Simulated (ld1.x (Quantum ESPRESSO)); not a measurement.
**A PAW potential for bromine, from input to tests**

Task: generate the file, and judge it by its errors in other configurations, its logarithmic derivatives, its ghosts and its cutoff.

Program: ld1.x (Quantum ESPRESSO) 7.5. Reference atom: PBE, scalar-relativistic, spherical and spin-unpolarised. All values are calculated.

### Step 1. The design

Typed settings, in words:

```
element                 : bromine (Br, Z = 35)
type                    : PAW
frozen core             : [Ne]
valence charge          : 25
reference configuration : 3s2 3p6 3d10 4s2 4p5
partial waves           : 3s (bound): rcut 0.80, rcutus 1.00 bohr; 4s (bound): rcut 0.80, rcutus 1.00 bohr; 3p (bound): rcut 0.75, rcutus 0.80 bohr; 4p (bound): rcut 0.75, rcutus 0.80 bohr; 3d (bound): rcut 0.80, rcutus 0.95 bohr; 3d channel at -4.1 Ry: rcut 0.80, rcutus 0.95 bohr
local potential         : all-electron potential smoothed inside 1.00 bohr (lloc = -1)
core correction         : Bessel-smoothed model core inside 0.50 bohr
augmentation charge     : BG, radius 0.80 bohr
```

### Step 2. The generation run

Contents of Br.in:

```
 &input
   title='Br', zed=35., rel=1, dft='PBE', iswitch=3,
   config='[Ar] 3d10 4s2 4p5',
   nld=3, rlderiv=1.10, eminld=-19.0, emaxld=5.0, deld=0.04
 /
 &inputp
   pseudotype=3, lpaw=.true., tm=.true., lloc=-1, rcloc=1.00,
   nlcc=.true., new_core_ps=.true., rcore=0.50,
   which_augfun='BG', rmatch_augfun=0.80,
   file_pseudopw='Br.UPF', file_wfcaegen='ae.wfc', file_wfcncgen='nc.wfc', file_beta='beta', file_chi='chi', file_wfcusgen='us.wfc'
 /
6
3S  1  0   2.00   0.00  0.80  1.00  0.0
4S  2  0   2.00   0.00  0.80  1.00  0.0
3P  2  1   6.00   0.00  0.75  0.80  0.0
4P  3  1   5.00   0.00  0.75  0.80  0.0
3D  3  2  10.00   0.00  0.80  0.95  0.0
3D  3  2   0.00  -4.10  0.80  0.95  0.0
 &test
   configts(1)='3s2 3p6 3d10 4s2 4p5'
 /
```

Started as:

```bash
$ ld1.x < Br.in > Br.out
```

The output, Br.out (without the banner and most projector matrices):

```text
     Program LD1 v.7.5
     --------------------------- All-electron run ----------------------------

     Br
     scalar relativistic calculation

     atomic number is 35.00
     dft =PBE   lsd =0 sic =0 latt =0  beta=0.20 tr2=1.0E-14
     Exchange-correlation= PBE
                           (   1   4   3   4   0   0   0)
     mesh =1213 r(mesh) =  98.95369 a.u. xmin = -7.00 dx = 0.01250
     1 Ry =  13.60569312 eV, c = 137.03599908

     n l     nl                  e(Ry)          e(Ha)          e(eV)
     1 0     1S 1( 2.00)      -978.8645      -489.4322    -13318.1300
     2 0     2S 1( 2.00)      -127.3806       -63.6903     -1733.1013
     2 1     2P 1( 6.00)      -112.3470       -56.1735     -1528.5587
     3 0     3S 1( 2.00)       -17.4982        -8.7491      -238.0753
     3 1     3P 1( 6.00)       -12.7514        -6.3757      -173.4923
     3 2     3D 1(10.00)        -4.9037        -2.4519       -66.7184
     4 0     4S 1( 2.00)        -1.4798        -0.7399       -20.1342
     4 1     4P 1( 5.00)        -0.5777        -0.2888        -7.8596

     final scf error:  9.2E-15 reached in  38 iterations

     Etot =   -5212.829535 Ry,   -2606.414768 Ha,  -70924.158959 eV

     Ekin =    5325.613312 Ry,    2662.806656 Ha,   72458.660419 eV
     Encl =  -12569.667307 Ry,   -6284.833654 Ha, -171019.036043 eV
     Eh   =    2215.406330 Ry,    1107.703165 Ha,   30142.138670 eV
     Exc  =    -184.181870 Ry,     -92.090935 Ha,   -2505.922004 eV

     normalization and overlap integrals

     s(1S/1S) =  1.000000  <r> =   0.0427  <r2> =    0.0025  r(max) =   0.0279
     s(2S/2S) =  1.000000  <r> =   0.1895  <r2> =    0.0424  r(max) =   0.1584
     s(2P/2P) =  1.000000  <r> =   0.1654  <r2> =    0.0335  r(max) =   0.1280
     s(3S/3S) =  1.000000  <r> =   0.5514  <r2> =    0.3498  r(max) =   0.4817
     s(3P/3P) =  1.000000  <r> =   0.5641  <r2> =    0.3728  r(max) =   0.4817
     s(3D/3D) =  1.000000  <r> =   0.5904  <r2> =    0.4326  r(max) =   0.4305
     s(4S/4S) =  1.000000  <r> =   1.6749  <r2> =    3.2214  r(max) =   1.4115
     s(4P/4P) =  1.000000  <r> =   2.1055  <r2> =    5.2358  r(max) =   1.6606

     ------------------------ End of All-electron run ------------------------

     --------------------- Generating PAW atomic setup --------------------

      Generating local potential from pseudized AE potential:
      Matching radius rcloc =   1.0000

      Local pseudo, rcloc= 0.995 Estimated cut-off energy=    24.90 Ry

      Computing core charge for nlcc:

       r > 0.50 : true rho core
      Core charge pseudized with two Bessel functions
      Integrated core pseudo-charge :   0.98
      Wfc-us  3S rcutus= 0.995  Estimated cut-off energy=    56.26 Ry
      Wfc-us  4S rcutus= 0.995  Estimated cut-off energy=   116.36 Ry
      Wfc-us  3P rcutus= 0.794  Estimated cut-off energy=   130.72 Ry
      Wfc-us  4P rcutus= 0.794  Estimated cut-off energy=   230.02 Ry
      Wfc-us  3D rcutus= 0.946  Estimated cut-off energy=   132.31 Ry
      Wfc-us  3D rcutus= 0.946  Estimated cut-off energy=   141.13 Ry

     Required augmentation: BG   radius:    0.800000
     Message from routine us2paw:
     WARNING: using Bloechl style augmentation functions is not a good idea, as analytical overlap are not implemented in pwscf: use BESSEL or GAUSS instead.
     Message from routine us2paw:
     WARNING: using Bloechl style augmentation functions is not a good idea, as analytical overlap are not implemented in pwscf: use BESSEL or GAUSS instead.
     Message from routine us2paw:
     WARNING: using Bloechl style augmentation functions is not a good idea, as analytical overlap are not implemented in pwscf: use BESSEL or GAUSS instead.
     Message from routine us2paw:
     WARNING: using Bloechl style augmentation functions is not a good idea, as analytical overlap are not implemented in pwscf: use BESSEL or GAUSS instead.
     [... 1 repeated line left out ...]
     WARNING: using Bloechl style augmentation functions is not a good idea, as analytical overlap are not implemented in pwscf: use BESSEL or GAUSS instead.
     [... 1 repeated line left out ...]
     WARNING: using Bloechl style augmentation functions is not a good idea, as analytical overlap are not implemented in pwscf: use BESSEL or GAUSS instead.
     [... 1 repeated line left out ...]
     WARNING: using Bloechl style augmentation functions is not a good idea, as analytical overlap are not implemented in pwscf: use BESSEL or GAUSS instead.
     [... 1 repeated line left out ...]
     WARNING: using Bloechl style augmentation functions is not a good idea, as analytical overlap are not implemented in pwscf: use BESSEL or GAUSS instead.
     [... 1 repeated line left out ...]
     WARNING: using Bloechl style augmentation functions is not a good idea, as analytical overlap are not implemented in pwscf: use BESSEL or GAUSS instead.
     [... 1 repeated line left out ...]
     WARNING: using Bloechl style augmentation functions is not a good idea, as analytical overlap are not implemented in pwscf: use BESSEL or GAUSS instead.
     [... 1 repeated line left out ...]
     WARNING: using Bloechl style augmentation functions is not a good idea, as analytical overlap are not implemented in pwscf: use BESSEL or GAUSS instead.
     [... 1 repeated line left out ...]
     WARNING: using Bloechl style augmentation functions is not a good idea, as analytical overlap are not implemented in pwscf: use BESSEL or GAUSS instead.
     [... 1 repeated line left out ...]
     WARNING: using Bloechl style augmentation functions is not a good idea, as analytical overlap are not implemented in pwscf: use BESSEL or GAUSS instead.
     [... 1 repeated line left out ...]
     WARNING: using Bloechl style augmentation functions is not a good idea, as analytical overlap are not implemented in pwscf: use BESSEL or GAUSS instead.
     [... 1 repeated line left out ...]
     WARNING: using Bloechl style augmentation functions is not a good idea, as analytical overlap are not implemented in pwscf: use BESSEL or GAUSS instead.
     [... 1 repeated line left out ...]
     WARNING: using Bloechl style augmentation functions is not a good idea, as analytical overlap are not implemented in pwscf: use BESSEL or GAUSS instead.
     [... 1 repeated line left out ...]
     WARNING: using Bloechl style augmentation functions is not a good idea, as analytical overlap are not implemented in pwscf: use BESSEL or GAUSS instead.
     [... 1 repeated line left out ...]
     WARNING: using Bloechl style augmentation functions is not a good idea, as analytical overlap are not implemented in pwscf: use BESSEL or GAUSS instead.
     [... 1 repeated line left out ...]
     WARNING: using Bloechl style augmentation functions is not a good idea, as analytical overlap are not implemented in pwscf: use BESSEL or GAUSS instead.
     [... 1 repeated line left out ...]
     WARNING: using Bloechl style augmentation functions is not a good idea, as analytical overlap are not implemented in pwscf: use BESSEL or GAUSS instead.
     [... 1 repeated line left out ...]
     WARNING: using Bloechl style augmentation functions is not a good idea, as analytical overlap are not implemented in pwscf: use BESSEL or GAUSS instead.
     [... 1 repeated line left out ...]
     WARNING: using Bloechl style augmentation functions is not a good idea, as analytical overlap are not implemented in pwscf: use BESSEL or GAUSS instead.
     [... 1 repeated line left out ...]
     WARNING: using Bloechl style augmentation functions is not a good idea, as analytical overlap are not implemented in pwscf: use BESSEL or GAUSS instead.
     [... 1 repeated line left out ...]
     WARNING: using Bloechl style augmentation functions is not a good idea, as analytical overlap are not implemented in pwscf: use BESSEL or GAUSS instead.
     [... 1 repeated line left out ...]
     WARNING: using Bloechl style augmentation functions is not a good idea, as analytical overlap are not implemented in pwscf: use BESSEL or GAUSS instead.
     [... 1 repeated line left out ...]
     WARNING: using Bloechl style augmentation functions is not a good idea, as analytical overlap are not implemented in pwscf: use BESSEL or GAUSS instead.
     Gaussians generated with zeta:    48.345947

     Estimated PAW energy = -947.422637 Ryd

     The PAW screened D coefficients
     3.77645     7.39901     0.00000     0.00000     0.00000     0.00000
     7.39901     3.83116     0.00000     0.00000     0.00000     0.00000
     0.00000     0.00000    -7.22757    -1.56964     0.00000     0.00000
     0.00000     0.00000    -1.56964    -0.69387     0.00000     0.00000
     0.00000     0.00000     0.00000     0.00000    -7.05174    -3.75672
     0.00000     0.00000     0.00000     0.00000    -3.75672    -1.99791

     The PAW descreened D coefficients (US)
    -1.52509   -10.76415     0.00000     0.00000     0.00000     0.00000
   -10.76415   -11.35125     0.00000     0.00000     0.00000     0.00000
     0.00000     0.00000    -3.97970    -3.10914     0.00000     0.00000
     0.00000     0.00000    -3.10914    -1.84885     0.00000     0.00000
     0.00000     0.00000     0.00000     0.00000    23.50136    13.16784
     0.00000     0.00000     0.00000     0.00000    13.16784     7.37706

     ------------------- End of pseudopotential generation -------------------

     [... the all-electron block is printed once more ...]


     Computing logarithmic derivative in   1.10619
     Computing logarithmic derivative in   1.10619
     Computing the partial wave expansion
     R is outside the sphere for l=    0 j= 0.00
     R is outside the sphere for l=    0 j= 0.00
     R is outside the sphere for l=    1 j= 0.00
     R is outside the sphere for l=    1 j= 0.00
     R is outside the sphere for l=    2 j= 0.00
     R is outside the sphere for l=    2 j= 0.00

     ---------------------- Testing the pseudopotential ----------------------

     Br
     scalar relativistic calculation

     atomic number is 35.00   valence charge is 25.00
     dft = SLA  PW   PBX  PBC   lsd =0 sic =0 latt =0  beta=0.20 tr2=1.0E-14
     mesh =1213 r(mesh) =  98.95369 xmin = -7.00 dx = 0.01250

     n l     nl             e AE (Ry)        e PS (Ry)    De AE-PS (Ry)
     1 0     3S   1( 2.00)      -17.49821      -17.49750       -0.00071
     2 1     3P   1( 6.00)      -12.75145      -12.75071       -0.00074
     3 2     3D   1(10.00)       -4.90371       -4.90284       -0.00087
     2 0     4S   1( 2.00)       -1.47984       -1.47983       -0.00000
     3 1     4P   1( 5.00)       -0.57767       -0.57760       -0.00007

     eps = 8.5E-15  iter = 16

     Etot =   -5212.829535 Ry,   -2606.414768 Ha,  -70924.158959 eV
     Etotps =  -947.422538 Ry,    -473.711269 Ha,  -12890.340313 eV

     Ekin =     909.231553 Ry,     454.615776 Ha,   12370.725483 eV
     Encl =   -2358.080236 Ry,   -1179.040118 Ha,  -32083.316047 eV
     Ehrt =     685.610488 Ry,     342.805244 Ha,    9328.205906 eV
     Ecxc =    -184.184343 Ry,     -92.092172 Ha,   -2505.955654 eV
     (Ecc =      -2.698141 Ry,      -1.349071 Ha,     -36.710082 eV)

     ---------------------- End of pseudopotential test ----------------------
```

It took 4.1 s on 1 thread of Neoverse-V1, shared host. (Generation and the later configuration tests together.)

Partial waves on a coarse radial grid (AE all-electron, PS pseudo):

| r (bohr) | 3s AE | 3s PS | 3d AE | 3d PS |
| --- | --- | --- | --- | --- |
| 0.050 | 0.0981 | 0.2707 | 0.0510 | 0.0020 |
| 0.100 | -0.6916 | 0.5314 | 0.2431 | 0.0157 |
| 0.150 | -0.7730 | 0.7730 | 0.5094 | 0.0506 |
| 0.200 | -0.3555 | 0.9871 | 0.7725 | 0.1128 |
| 0.250 | 0.2191 | 1.1670 | 0.9896 | 0.2037 |
| 0.300 | 0.7445 | 1.3076 | 1.1463 | 0.3195 |
| 0.350 | 1.1359 | 1.4063 | 1.2436 | 0.4521 |
| 0.400 | 1.3793 | 1.4623 | 1.2893 | 0.5905 |
| 0.450 | 1.4936 | 1.4769 | 1.2940 | 0.7220 |
| 0.500 | 1.5096 | 1.4537 | 1.2683 | 0.8346 |
| 0.550 | 1.4567 | 1.3974 | 1.2212 | 0.9189 |
| 0.600 | 1.3606 | 1.3144 | 1.1603 | 0.9690 |
| 0.650 | 1.2406 | 1.2117 | 1.0910 | 0.9840 |
| 0.700 | 1.1105 | 1.0962 | 1.0175 | 0.9667 |
| 0.750 | 0.9799 | 0.9750 | 0.9427 | 0.9240 |
| 0.800 | 0.8547 | 0.8545 | 0.8688 | 0.8645 |
| 0.850 | 0.7386 | 0.7395 | 0.7972 | 0.7971 |
| 0.900 | 0.6333 | 0.6339 | 0.7289 | 0.7290 |
| 0.950 | 0.5396 | 0.5397 | 0.6645 | 0.6645 |
| 1.000 | 0.4573 | 0.4573 | 0.6042 | 0.6042 |
| 1.050 | 0.3858 | 0.3858 | 0.5483 | 0.5483 |
| 1.100 | 0.3241 | 0.3241 | 0.4966 | 0.4966 |
| 1.150 | 0.2715 | 0.2715 | 0.4493 | 0.4493 |
| 1.200 | 0.2267 | 0.2267 | 0.4059 | 0.4059 |
| 1.250 | 0.1889 | 0.1889 | 0.3664 | 0.3664 |
| 1.300 | 0.1571 | 0.1571 | 0.3304 | 0.3304 |

(Continued in part 2 of 2.)
